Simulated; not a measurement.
A first try at a rigid scan of one bond length of C2H6AlS, SMILES [CH2][Al]([CH3])[SH], using the program through its Python package.

The script reads `c2h6als.xyz`:
```text
10

C    -1.69160    0.97340   -0.23350
Al   -0.01340    0.03450   -0.31940
C     0.40230   -1.30130    1.07020
S     1.53180    0.46330   -1.99820
H    -2.31770    0.80330   -1.18560
H    -1.54210    2.12310   -0.17200
H    -0.30130   -2.10570    1.08450
H     1.47240   -1.72080    0.86830
H     0.45090   -0.79080    2.11890
H     2.09170    1.46990   -1.23030
```

Script `c2h6als.py`:
```python
"""Stretching a bond of C2H6AlS, the rest held rigid."""

from dataclasses import dataclass

import dft
import matplotlib.pyplot as plt
import numpy as np


@dataclass(frozen=True)
class Settings:
    basis: str = "cc-pVDZ"
    functional: str = "hf"
    filling: str = "fermi_dirac"
    sigma: float = 0.1


cfg = Settings()

c2h6als = dft.Crystal.molecule_from_extxyz("c2h6als.xyz")

symbols = [site.symbol for site in c2h6als.cartesian_sites]
start = np.array([site.position_ang for site in c2h6als.cartesian_sites])
axis = (start[3] - start[1]) / np.linalg.norm(start[3] - start[1])
moving = [3, 9]
lengths, energies = [2.043, 2.136, 2.229, 2.322, 2.414, 2.507, 2.6, 2.74], []
for length in lengths:
    xyz = start.copy()
    xyz[moving] += (length - np.linalg.norm(start[3] - start[1])) * axis
    point = dft.Crystal.molecule()
    for symbol, place in zip(symbols, xyz):
        point = point.atom(symbol, place.tolist())
    calculation = (
        point.calculation()
        .basis(gaussian=cfg.basis)
        .functional(cfg.functional)
        .spin("collinear", total=1)
        .occupations(cfg.filling, width=cfg.sigma)
    )
    rep = calculation.run().report
    energies.append(rep["free_energy_ev"])
    print(f"r = {length:6.3f} A  E = {energies[-1]:.5f} eV  <S^2> = {abs(rep['mean_field']['state']['spin_squared']):.3f}")

# quartic fit about the minimum
fit = np.polynomial.Polynomial.fit(lengths, np.array(energies) - min(energies), 4).convert()
roots = [r.real for r in fit.deriv().roots() if abs(r.imag) < 1e-9 and fit.deriv(2)(r.real) > 0]
r_e = min(roots, key=lambda r: abs(r - lengths[int(np.argmin(energies))]))
print(f"minimum of the fit at {r_e:.4f} A, force constant {fit.deriv(2)(r_e):.2f} eV/A^2")
plt.figure(figsize=(4.5, 3))
plt.plot(lengths, np.array(energies) - min(energies), "o-")
plt.xlabel("bond length (A)")
plt.ylabel("E - E(min) (eV)")
plt.tight_layout()
plt.savefig("scan.png", dpi=100)
```

`python c2h6als.py` gives:
```text
Traceback (most recent call last):
  File "c2h6als.py", line 40, in <module>
    rep = calculation.run().report
          ~~~~~~~~~~~~~~~^^
  ...
dft.RefusalError: invalid value for `basis.gaussian`: such a run doesn't read scf.occupations; remove what it names
```
(Library frames cut from the traceback.)

What is wrong, and how is it mended?

The fault: in this program a Gaussian-basis run takes no smearing. Mended:

```diff
--- before
+++ after
@@ -13,4 +13,2 @@
     functional: str = "hf"
-    filling: str = "fermi_dirac"
-    sigma: float = 0.1
 
@@ -37,3 +35,2 @@
         .spin("collinear", total=1)
-        .occupations(cfg.filling, width=cfg.sigma)
     )
```

With that change:

`python c2h6als.py` gives:
```text
r =  2.043 A  E = -19555.48030 eV  <S^2> = 0.761
r =  2.136 A  E = -19555.73842 eV  <S^2> = 0.761
r =  2.229 A  E = -19555.82813 eV  <S^2> = 0.761
r =  2.322 A  E = -19555.79878 eV  <S^2> = 0.761
r =  2.414 A  E = -19555.68789 eV  <S^2> = 0.761
r =  2.507 A  E = -19555.51913 eV  <S^2> = 0.761
r =  2.600 A  E = -19555.31257 eV  <S^2> = 0.762
r =  2.740 A  E = -19554.96053 eV  <S^2> = 0.765
minimum of the fit at 2.2484 A, force constant 12.92 eV/A^2
```

Caveats:
- Total energies depend on the basis set; only differences at equal settings carry meaning.
- The rest of the molecule is held rigid at a force-field or estimated start geometry, and the basis set is modest; single-reference methods fail as a bond breaks.
- The species is open-shell (spin multiplicity 2).
- Hartree-Fock leaves correlation out, so bond, atomisation and ionisation energies come out well too low.
- Wall time of the script: 17 s on 1 thread of Arm Neoverse V2 (shared host), peak memory 0.33 GiB.

(Lines on the test bed's own set-up are left out of the output.)
